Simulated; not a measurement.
# LiH3Rh2C3: what a guessed cell relaxes into, part 3 of 3

Where does this trial cell of LiH3Rh2C3 go when cell and atoms are let free?

DFT PBE, scalar-relativistic, plane waves, PAW.

### 4 Spin check on a coarse mesh

Input file input.yaml:

```yaml
crystal:
  lattice:
    - [5.9789398222, 0.0, 0.0]
    - [-2.9894699111, 5.1779137737, 0.0]
    - [0.0, 0.0, 2.7066062318]
  atoms:
    - { symbol: Li, position: [0.0, 0.0, 0.5] }
    - { symbol: H, position: [0.2957929182, 0.0, 0.5] }
    - { symbol: H, position: [0.7042070818, 0.7042070818, 0.5] }
    - { symbol: H, position: [0.0, 0.2957929182, 0.5] }
    - { symbol: Rh, position: [0.3333333333, 0.6666666667, 0.0], spin: 1.0 }
    - { symbol: Rh, position: [0.6666666667, 0.3333333333, 0.0], spin: 1.0 }
    - { symbol: C, position: [0.3449907286, 0.0, 0.0] }
    - { symbol: C, position: [0.6550092714, 0.6550092714, 0.0] }
    - { symbol: C, position: [0.0, 0.3449907286, 0.0] }
basis:
  ecutwfc: 420
kpoints:
  mp_grid: { grid: [3, 3, 6] }
hamiltonian:
  xc: pbe
scf:
  occupations: { method: gaussian, width: 0.1 }
  lower_state_search: "off"
output:
  forces: true
  stress: true
  eigenvalues: true
  populations: true
magnetization:
  spin_polarized: true
```

Run with:

```console
$ dft run input.yaml --threads 1 --pin off --max-ram 2560MiB --backend cpu --events-out ev --progress --plain --runs-dir out
```

The program printed, cut to the lines that bear on the results:

```text
[...]
SCF converged after 18 iterations
Magnetization: 0.1998 μB (26.0999 up, 25.9001 down)
Absolute magnetization: 0.2000 μB (∫|ρ↑−ρ↓|, with the PAW one-centre terms)
Spin contamination: 0.0024 ħ² per cell (⟨S²⟩ above its minimum at these occupations)
[...]
Free energy (F): -13803.887220 eV
[...]
E sigma→0 (E₀):  -13803.874729 eV
Entropy (-TS):   -0.024983 eV (-2.776 meV/atom)
Fermi energy:    9.827353 eV
[...]
--- Band table (eV; the first three rows and the last of 24) ---
[...]
--- Löwdin populations: 9 sites ---
  site symbol       q [e]    m [muB]
     0     Li      2.2178     0.0000
     1      H      0.8624     0.0016
     2      H      0.8624     0.0016
     3      H      0.8624     0.0016
     4     Rh     16.4185     0.0802
     5     Rh     16.4185     0.0802
     6      C      4.6957     0.0099
     7      C      4.6957     0.0099
     8      C      4.6957     0.0099
  spilling = 0.005208 (of n_electrons = 52.000000)
```

It took 4.7 s on 1 thread of AMD EPYC 9R45 (Zen 5), shared host; peak memory 0.38 GiB.

By site:

```csv
atom,moment in the atom's sphere (μB),Löwdin electrons
Li1,0.00,2.22
H2,0.00,0.86
H3,0.00,0.86
H4,0.00,0.86
Rh5,0.05,16.42
Rh6,0.05,16.42
C7,0.00,4.70
C8,0.00,4.70
C9,0.00,4.70
```

The Löwdin counts miss 0.27 of the 52 electrons, which the atomic orbitals do not span, so they are no charges.

The same cell is solved with trial moments on Rh. The largest site moment that stays is 0.05 μB and the cell's total 0.20 μB. The workflow keeps spin only above 0.25 μB on a site, so the next run goes without spin.

### 5 Final relaxation

The end of the coarse run is made exact in the group found at a tolerance of 0.06 Å and reduced to its primitive cell.

Input file input.yaml:

```yaml
crystal:
  lattice:
    - [5.9789398222, 0.0, 0.0]
    - [-2.9894699111, 5.1779137737, 0.0]
    - [0.0, 0.0, 2.7066062318]
  atoms:
    - { symbol: Li, position: [0.0, 0.0, 0.5] }
    - { symbol: H, position: [0.2957929182, 0.0, 0.5] }
    - { symbol: H, position: [0.7042070818, 0.7042070818, 0.5] }
    - { symbol: H, position: [0.0, 0.2957929182, 0.5] }
    - { symbol: Rh, position: [0.3333333333, 0.6666666667, 0.0] }
    - { symbol: Rh, position: [0.6666666667, 0.3333333333, 0.0] }
    - { symbol: C, position: [0.3449907286, 0.0, 0.0] }
    - { symbol: C, position: [0.6550092714, 0.6550092714, 0.0] }
    - { symbol: C, position: [0.0, 0.3449907286, 0.0] }
basis:
  ecutwfc: 420
kpoints:
  mp_grid: { grid: [6, 6, 14] }
hamiltonian:
  xc: pbe
scf:
  occupations: { method: gaussian, width: 0.1 }
output:
  forces: true
  stress: true
  eigenvalues: true
relax:
  adjacent_minimum: "off"
  f_tol: 0.01
  max_steps: 80
  cell: { stress_tol: 0.05 }
```

Run with:

```console
$ dft run input.yaml --threads 1 --pin off --max-ram 2560MiB --backend cpu --events-out ev --progress --plain --runs-dir out
```

The program printed:

```text
Warning: RAYON_NUM_THREADS=1 ignored (pool sized by the plan → 1); use --threads N
[... 11 set-up lines as earlier in the session ...]
Crystal: 9 atoms, lattice volume = 83.792 Å³
Basis set: ecut = 420 eV, 1617 PW (Γ), exchange–correlation on 80×80×40 points (8 copies of the dense FFT grid, shifted against one another)
Bands: 35, of which v1, the nominal top of the filled ones, is band 26 counted from 1 (25 counted from 0)
[... 1 set-up line as earlier in the session ...]
Space group: P-62m (ITA 189), of the structure as read, at distance tolerance 4.4e-5 Å
k-points: 56 of 504 (time reversal used)
[... 12 set-up lines as earlier in the session ...]
SCF iter   1: F=—  HF=-13804.108916 eV  |F-HF|=—  |Δ(HF+E_count)|=         —  Δρ=1.17e-2  dr2=8.31e-2  ethr=1.77e-3  ⟨swp⟩=6.1  Hψ=7734  notcnv=0  defer=14
preconditioner: auto → LDOS  [metal: Δε(μ)=0.059 eV  Ē_g=9.180 eV  σ=0.100 eV  W_gap=0.30  n_scr=20 (ndim 8)  ℏωp=23.7 eV  f_vac=0.016  D(μ)=1.58/eV (n_scr^D=6)  β→1.0]
SCF iter   2: F=—  HF=-13804.101149 eV  |F-HF|=—  |Δ(HF+E_count)|=   7.77e-3  Δρ=5.03e-3  dr2=2.54e-2  ethr=1.60e-4  ⟨swp⟩=2.0  Hψ=3690  notcnv=0  defer=167
SCF iter   3: F=—  HF=-13804.095582 eV  |F-HF|=—  |Δ(HF+E_count)|=   5.57e-3  Δρ=1.64e-3  dr2=2.48e-3  ethr=4.88e-5  ⟨swp⟩=2.0  Hψ=2712  notcnv=0  defer=167
SCF iter   4: F=—  HF=-13804.095287 eV  |F-HF|=—  |Δ(HF+E_count)|=   2.95e-4  Δρ=2.79e-4  dr2=6.57e-5  ethr=4.76e-6  ⟨swp⟩=2.3  Hψ=2540  notcnv=0  defer=167
SCF iter   5: F=—  HF=-13804.095306 eV  |F-HF|=—  |Δ(HF+E_count)|=   1.85e-5  Δρ=7.26e-5  dr2=1.96e-6  ethr=1.26e-7  ⟨swp⟩=2.0  Hψ=2559  notcnv=0  defer=167
SCF iter   6: F=—  HF=-13804.095308 eV  |F-HF|=—  |Δ(HF+E_count)|=   2.42e-6  Δρ=1.72e-5  dr2=1.29e-7  ethr=3.78e-9  ⟨swp⟩=2.0  Hψ=2801  notcnv=0  defer=167
SCF iter   7: F=-13804.095308 eV  HF=-13804.095308 eV  |F-HF|=6.33e-9  |Δ(HF+E_count)|=   1.29e-7  Δρ=3.98e-6  dr2=4.36e-9  ethr=1.92e-10  ⟨swp⟩=9.0  Hψ=7648  notcnv=0
SCF 1 converged in 7 iterations: F = -13804.095308 eV  dr2 = 4.36e-9
relax step   1: F+E_penalty+E_count = -13804.09530830 eV  Δ(F+E_penalty+E_count) = +0.000e0 eV  max|allowed force component| = 1.703e-1 eV/Å  Δτ_max = 0.0000 Å  P = +0.028 GPa  Ω = 83.792 Å³  (7 SCF iters, dr2 threshold 1.00e-7 eV, accepted)
Crystal: 9 atoms, lattice volume = 83.550 Å³
Basis set: ecut = 420 eV, 1611 PW (Γ), exchange–correlation on 80×80×40 points (8 copies of the dense FFT grid, shifted against one another)
[... 2 set-up lines as earlier in the session ...]
iter 1 solved again at ethr=1.49e-6 eV; its pass at ethr=3.10e-3 eV (dr2=7.74e-4 eV) is discarded
SCF iter   1: F=—  HF=-13804.106457 eV  |F-HF|=—  |Δ(HF+E_count)|=         —  Δρ=1.18e-3  dr2=7.57e-4  ethr=1.49e-6  ⟨swp⟩=2.1  Hψ=10035  notcnv=0
preconditioner: auto → LDOS  [metal: Δε(μ)=0.024 eV  Ē_g=9.158 eV  σ=0.100 eV  W_gap=0.13  n_scr=20 (ndim 8)  ℏωp=23.7 eV  f_vac=0.011  D(μ)=1.61/eV (n_scr^D=6)  β→1.0]
SCF iter   2: F=—  HF=-13804.106424 eV  |F-HF|=—  |Δ(HF+E_count)|=   3.27e-5  Δρ=5.25e-4  dr2=3.03e-4  ethr=1.46e-6  ⟨swp⟩=2.0  Hψ=2894  notcnv=0
SCF iter   3: F=—  HF=-13804.106342 eV  |F-HF|=—  |Δ(HF+E_count)|=   8.22e-5  Δρ=1.33e-4  dr2=1.92e-5  ethr=5.82e-7  ⟨swp⟩=2.0  Hψ=2715  notcnv=0
SCF iter   4: F=—  HF=-13804.106340 eV  |F-HF|=—  |Δ(HF+E_count)|=   1.75e-6  Δρ=5.54e-5  dr2=2.64e-6  ethr=3.69e-8  ⟨swp⟩=2.2  Hψ=2659  notcnv=0
SCF iter   5: F=-13804.106340 eV  HF=-13804.106340 eV  |F-HF|=2.01e-8  |Δ(HF+E_count)|=   3.79e-7  Δρ=8.65e-6  dr2=5.14e-8  ethr=1.73e-9  ⟨swp⟩=5.1  Hψ=7089  notcnv=0
SCF 2 converged in 5 iterations: F = -13804.106340 eV  dr2 = 5.14e-8
relax step   2: F+E_penalty+E_count = -13804.10634006 eV  Δ(F+E_penalty+E_count) = -1.103e-2 eV  max|allowed force component| = 9.246e-2 eV/Å  Δτ_max = 0.0086 Å  P = +0.111 GPa  Ω = 83.550 Å³  energy of the carried Pulay correction = +4.537e-4 eV  (5 SCF iters, dr2 threshold 9.00e-7 eV, accepted)
Crystal: 9 atoms, lattice volume = 83.384 Å³
iter 1 solved again at ethr=2.80e-6 eV; its pass at ethr=3.10e-3 eV (dr2=1.46e-3 eV) is discarded
SCF iter   1: F=—  HF=-13804.108974 eV  |F-HF|=—  |Δ(HF+E_count)|=         —  Δρ=1.16e-3  dr2=1.55e-3  ethr=2.80e-6  ⟨swp⟩=2.0  Hψ=8720  notcnv=0
preconditioner: auto → LDOS  [metal: Δε(μ)=0.003 eV  Ē_g=9.149 eV  σ=0.100 eV  W_gap=0.02  n_scr=20 (ndim 8)  ℏωp=23.7 eV  f_vac=0.010  D(μ)=1.53/eV (n_scr^D=6)  β→1.0]
SCF iter   2: F=—  HF=-13804.108794 eV  |F-HF|=—  |Δ(HF+E_count)|=   1.80e-4  Δρ=7.11e-4  dr2=7.95e-4  ethr=2.80e-6  ⟨swp⟩=2.0  Hψ=2913  notcnv=0
SCF iter   3: F=—  HF=-13804.108581 eV  |F-HF|=—  |Δ(HF+E_count)|=   2.12e-4  Δρ=1.25e-4  dr2=1.51e-5  ethr=1.53e-6  ⟨swp⟩=2.0  Hψ=2698  notcnv=0
SCF iter   4: F=—  HF=-13804.108581 eV  |F-HF|=—  |Δ(HF+E_count)|=   5.88e-7  Δρ=6.47e-5  dr2=3.77e-6  ethr=2.90e-8  ⟨swp⟩=2.1  Hψ=2807  notcnv=0
SCF iter   5: F=-13804.108580 eV  HF=-13804.108580 eV  |F-HF|=1.74e-7  |Δ(HF+E_count)|=   4.61e-7  Δρ=1.63e-5  dr2=2.28e-7  ethr=1.73e-9  ⟨swp⟩=3.0  Hψ=6607  notcnv=0
SCF 3 converged in 5 iterations: F = -13804.108580 eV  dr2 = 2.28e-7
relax step   3: F+E_penalty+E_count = -13804.10858010 eV  Δ(F+E_penalty+E_count) = -2.240e-3 eV  max|allowed force component| = 1.076e-2 eV/Å  Δτ_max = 0.0087 Å  P = -0.082 GPa  Ω = 83.384 Å³  energy of the carried Pulay correction = +7.658e-4 eV  (5 SCF iters, dr2 threshold 9.00e-7 eV, accepted)
Crystal: 9 atoms, lattice volume = 83.282 Å³
iter 1 solved again at ethr=6.51e-7 eV; its pass at ethr=3.10e-3 eV (dr2=3.39e-4 eV) is discarded
SCF iter   1: F=—  HF=-13804.108874 eV  |F-HF|=—  |Δ(HF+E_count)|=         —  Δρ=4.33e-4  dr2=3.51e-4  ethr=6.51e-7  ⟨swp⟩=1.6  Hψ=7616  notcnv=0
preconditioner: auto → LDOS  [metal: Δε(μ)=0.003 eV  Ē_g=9.160 eV  σ=0.100 eV  W_gap=0.02  n_scr=20 (ndim 8)  ℏωp=23.7 eV  f_vac=0.011  D(μ)=1.52/eV (n_scr^D=6)  β→1.0]
SCF iter   2: F=—  HF=-13804.108874 eV  |F-HF|=—  |Δ(HF+E_count)|=   2.91e-7  Δρ=5.21e-4  dr2=3.68e-4  ethr=6.51e-7  ⟨swp⟩=2.0  Hψ=2694  notcnv=0
SCF iter   3: F=—  HF=-13804.108822 eV  |F-HF|=—  |Δ(HF+E_count)|=   5.18e-5  Δρ=5.37e-5  dr2=2.20e-6  ethr=6.51e-7  ⟨swp⟩=2.2  Hψ=2663  notcnv=0
SCF iter   4: F=—  HF=-13804.108838 eV  |F-HF|=—  |Δ(HF+E_count)|=   1.62e-5  Δρ=1.02e-5  dr2=4.14e-8  ethr=4.24e-9  ⟨swp⟩=2.0  Hψ=2832  notcnv=0
SCF iter   5: F=-13804.108838 eV  HF=-13804.108838 eV  |F-HF|=1.38e-9  |Δ(HF+E_count)|=   1.68e-8  Δρ=1.87e-6  dr2=1.25e-9  ethr=5.24e-11  ⟨swp⟩=4.2  Hψ=6038  notcnv=0
SCF 4 converged in 5 iterations: F = -13804.108838 eV  dr2 = 1.25e-9
relax step   4: F+E_penalty+E_count = -13804.10883845 eV  Δ(F+E_penalty+E_count) = -2.583e-4 eV  max|allowed force component| = 5.151e-3 eV/Å  Δτ_max = 0.0019 Å  P = +0.020 GPa  Ω = 83.282 Å³  energy of the carried Pulay correction = +9.589e-4 eV  (5 SCF iters, dr2 threshold 2.72e-8 eV, accepted)
Basis set: ecut = 420 eV, 1611 PW (Γ), exchange–correlation on 90×90×36 points (8 copies of the dense FFT grid, shifted against one another)
[... 1 set-up line as earlier in the session ...]
iter 1 solved again at ethr=2.40e-7 eV; its pass at ethr=3.10e-3 eV (dr2=1.25e-4 eV) is discarded
SCF iter   1: F=—  HF=-13804.108280 eV  |F-HF|=—  |Δ(HF+E_count)|=         —  Δρ=5.47e-5  dr2=1.52e-7  ethr=2.40e-7  ⟨swp⟩=3.5  Hψ=12436  notcnv=0
preconditioner: auto → LDOS  [metal: Δε(μ)=0.004 eV  Ē_g=9.161 eV  σ=0.100 eV  W_gap=0.02  n_scr=20 (ndim 8)  ℏωp=23.7 eV  f_vac=0.011  D(μ)=1.53/eV (n_scr^D=6)  β→1.0]
SCF iter   2: F=—  HF=-13804.108249 eV  |F-HF|=—  |Δ(HF+E_count)|=   3.18e-5  Δρ=4.89e-6  dr2=2.31e-8  ethr=2.92e-10  ⟨swp⟩=2.5  Hψ=3538  notcnv=0
SCF iter   3: F=—  HF=-13804.108249 eV  |F-HF|=—  |Δ(HF+E_count)|=  8.99e-10  Δρ=5.06e-6  dr2=2.70e-8  ethr=4.44e-11  ⟨swp⟩=2.0  Hψ=2837  notcnv=0
SCF iter   4: F=—  HF=-13804.108249 eV  |F-HF|=—  |Δ(HF+E_count)|=   3.66e-9  Δρ=7.96e-7  dr2=6.79e-10  ethr=4.44e-11  ⟨swp⟩=1.9  Hψ=2604  notcnv=0
SCF iter   5: F=-13804.108249 eV  HF=-13804.108249 eV  |F-HF|=2.00e-11  |Δ(HF+E_count)|=  6.00e-11  Δρ=1.39e-7  dr2=2.16e-11  ethr=1.00e-12  ⟨swp⟩=3.7  Hψ=7253  notcnv=0
SCF 5 converged in 5 iterations: F = -13804.108249 eV  dr2 = 2.16e-11
relax step   5: F+E_penalty+E_count = -13804.10824859 eV  Δ(F+E_penalty+E_count) = +5.899e-4 eV  max|allowed force component| = 5.391e-3 eV/Å  Δτ_max = 0.0000 Å  P = +0.009 GPa  Ω = 83.282 Å³  stress off target by 4.27e-2 GPa  SCF on the basis re-selected at this cell (its energy is not comparable with the rows above)  (5 SCF iters)
basis re-selected at this cell: Δ(F+E_penalty+E_count) = +5.899e-4 eV, ΔP = -0.011 GPa vs the last step (what re-selecting the basis moved, of the pressure what is left beyond the Pulay correction that the steps carried, after the strain that the cell walked since its last selection, with what the two solves' SCF thresholds leave and, on support functions, any second-order correction that the steps lacked; it is no measure of the basis error at this ecutwfc). The dense FFT grid was sized anew with the basis: this SCF ran on 45×45×18 points, the steps before it on 40×40×20, so part of this shift can come from that change (see relax.cell in the input reference). This SCF's stress stands 4.27e-2 GPa from its target on what of the cell is left free (relax.cell.stress_tol is 5.00e-2 GPa) and its largest allowed force component is 5.39e-3 eV/Å (relax.f_tol is 1.00e-2 eV/Å): within both
SCF converged after 5 iterations
Free energy (F): -13804.108249 eV
Harris-Foulkes:  -13804.108249 eV  (|F-HF|=2.00e-11)
Internal energy: -13804.100591 eV  (E = F + TS)
E sigma→0 (E₀):  -13804.104420 eV
Entropy (-TS):   -0.007657 eV (-0.851 meV/atom)
Fermi energy:    9.967945 eV
--- Per-component energies (eV) ---
  E_band       = -623.817194
  E_kinetic    = 1464.741687
  E_local      = -5909.966148  (includes V_loc(G=0)·N_el)
  E_nonlocal   = 762.857532
  E_hartree    = 2206.450845
  E_xc         = -622.429877
  E_vxc        = -780.148419  (∫ρ·V_xc dr)
  E_paw        = -7491.828585  (= ΣΔE_a)
  E_vpaw       = -574.201822  (= ΣTr[D̂ρ^β])
  E_aug_tail   = -0.001331  (compensation charges beyond the density's cutoff)
  E_ewald      = -4213.924715
  E_smearing   = -0.007657  (= −TS)
  E_closure    = -0.000000  (closes the sum)
  Σ components = -13804.108249   (vs F -13804.108249, Δ=0.00e0)
--- Forces (eV/Å), atoms counted from 1 ---
  atom   1  Li    -0.00000000    -0.00000000     0.00000000
  atom   2  H      0.00411700    -0.00000000     0.00000000
  atom   3  H     -0.00205850    -0.00356543     0.00000000
  atom   4  H     -0.00205850     0.00356543     0.00000000
  atom   5  Rh    -0.00000000    -0.00000000    -0.00000000
  atom   6  Rh     0.00000000     0.00000000    -0.00000000
  atom   7  C     -0.00539126    -0.00000000     0.00000000
  atom   8  C      0.00269563     0.00466897     0.00000000
  atom   9  C      0.00269563    -0.00466897     0.00000000
  max |Σ_I F_I| component: 2.67e-16 eV/Å
--- Stress (GPa, compression-positive) ---
        0.035010      -0.000000      -0.000000
       -0.000000       0.035010       0.000000
       -0.000000       0.000000      -0.042704
  P = ⅓ Tr σ = 0.0091 GPa (0.091 kbar)
--- Band table (eV; the first three rows and the last of 56) ---
  k-point 0: bands = ["-69.0292", "-69.0273", "-37.1266", "-37.1266", "-37.1030", "-37.1030", "-36.4056", "-36.4029", "-36.3076", "-3.8166", "-2.8586", "-2.8586", "4.3482", "4.3482", "5.2436", "5.2681", "5.8366", "6.2917", "6.3318", "6.3318", "7.5723", "7.5723", "7.8720", "7.8720", "8.8700", "8.8700", "11.0098", "12.7946", "12.7946", "13.6831", "13.6831", "13.7787", "17.2451", "17.2451", "17.3300"]
  k-point 1: bands = ["-69.0273", "-69.0254", "-37.1247", "-37.1247", "-37.1011", "-37.1011", "-36.4254", "-36.4226", "-36.3063", "-3.7310", "-2.7812", "-2.7812", "4.3745", "4.3745", "5.2924", "5.3095", "6.0251", "6.3600", "6.3600", "6.3995", "7.2440", "7.2440", "8.0023", "8.0023", "8.7842", "8.7842", "10.4075", "12.2481", "12.2481", "13.7551", "13.7551", "13.9589", "17.8812", "17.8812", "17.8886"]
  k-point 2: bands = ["-69.0221", "-69.0202", "-37.1192", "-37.1192", "-37.0959", "-37.0959", "-36.4806", "-36.4775", "-36.3029", "-3.4754", "-2.5494", "-2.5494", "4.4407", "4.4407", "5.3123", "5.4185", "6.4091", "6.4091", "6.5767", "6.5767", "6.5909", "6.7573", "8.1132", "8.1132", "8.6001", "8.6001", "9.2742", "11.2250", "11.2250", "13.9242", "13.9242", "14.2647", "18.5033", "18.5033", "18.9578"]
  k-point 55: bands = ["-68.9904", "-68.9904", "-37.0877", "-37.0758", "-37.0758", "-37.0639", "-36.7947", "-36.7947", "-36.2825", "0.1610", "0.1610", "0.3497", "0.9575", "1.1808", "1.1808", "5.3228", "5.3228", "5.7519", "5.9449", "6.7326", "7.1916", "7.1916", "7.6306", "8.3918", "8.3918", "11.4171", "11.6878", "11.6878", "13.0932", "13.3259", "13.3259", "13.7635", "13.7635", "16.5868", "18.0600"]
--- Relaxed structure (4 steps of the walk, 4 accepted, 1 SCFs on fresh bases) ---
  F+E_penalty+E_count = -13804.10824859 eV   max|allowed force component| = 5.391e-3 eV/Å   (the final SCF, on the basis selected at the relaxed cell)
  cell:  # Å, volume = 83.2818 Å³
    - [5.989982160480224, 0.0, 0.0]
    - [-2.994991080240112, 5.18747671919147, 0.0]
    - [0.0, 0.0, 2.6802079973814217]
  atoms:
    - { symbol: Li, position: [1.9525141984903637e-20, -9.306211985649768e-21, 0.5000000000000001] }
    - { symbol: H, position: [0.29280990445834526, -9.306211985649794e-21, 0.5000000000000001] }
    - { symbol: H, position: [0.7071900955416548, 0.7071900955416549, 0.5000000000000001] }
    - { symbol: H, position: [0.0, 0.29280990445834526, 0.5000000000000001] }
    - { symbol: Rh, position: [0.33333333333333337, 0.6666666666666669, 0.0] }
    - { symbol: Rh, position: [0.6666666666666667, 0.33333333333333337, 0.0] }
    - { symbol: C, position: [0.34261598067884, -9.306211985649794e-21, 0.0] }
    - { symbol: C, position: [0.65738401932116, 0.6573840193211599, 0.0] }
    - { symbol: C, position: [2.7755575615628914e-17, 0.3426159806788401, 0.0] }
```

Run time: 21 s. Hardware: 1 thread of AMD EPYC 9R45 (Zen 5), shared host; peak memory 0.46 GiB.

The steps of the relaxation:

| step | energy from step 1 (eV/cell) | largest force component (eV/Å) | pressure (GPa) | volume (Å³) |
| --- | --- | --- | --- | --- |
| 1 | 0.0000 | 0.1703 | 0.03 | 83.79 |
| 2 | -0.0110 | 0.0925 | 0.11 | 83.55 |
| 3 | -0.0133 | 0.0108 | -0.08 | 83.38 |
| 4 | -0.0135 | 0.0052 | 0.02 | 83.28 |
| 5 | -0.0129 | 0.0054 | 0.01 | 83.28 |

Step 1 is the start. Step 5 repeats the geometry before it on a plane-wave basis chosen anew for that cell, so its energy need not be comparable with the rows above.

|  | before | after | change |
| --- | --- | --- | --- |
| a (Å) | 5.979 | 5.990 | +0.2 % |
| b (Å) | 5.979 | 5.990 | +0.2 % |
| c (Å) | 2.707 | 2.680 | -1.0 % |
| volume (Å³/atom) | 9.31 | 9.25 | -0.6 % |
| shortest distance (Å) | 1.385 | 1.373 | -0.9 % |
| space group (0.01 Å) | P-62m | P-62m | same |

The run keeps the 12 symmetry operations of the start, so it could not have lowered the symmetry.

### 6 Outcome

What follows sums up all 3 parts. Changes of volume or cell count from the first structure of part 1.

| quantity | value |
| --- | --- |
| symmetry at the end (tolerance 0.05 Å) | space group P-62m (No. 189) |
| conventional cell | a = 5.990 Å, b = 5.990 Å, c = 2.680 Å, α = 90.00°, β = 90.00°, γ = 120.00° |
| volume | 9.25 Å³/atom |
| energy over the elements (uncorrected; H, N, O, F and Cl as molecules) | +0.76 eV/atom |
| gap on the mesh | none (metal) |

The space group P-62m (No. 189) is kept, and the volume per atom shrinks by 21.0 % from the first guess. With a positive formation energy it can't be a ground state. No finished test with a distortion of lower symmetry is shown, so the end may be a saddle point. Other magnetic orders were not searched.
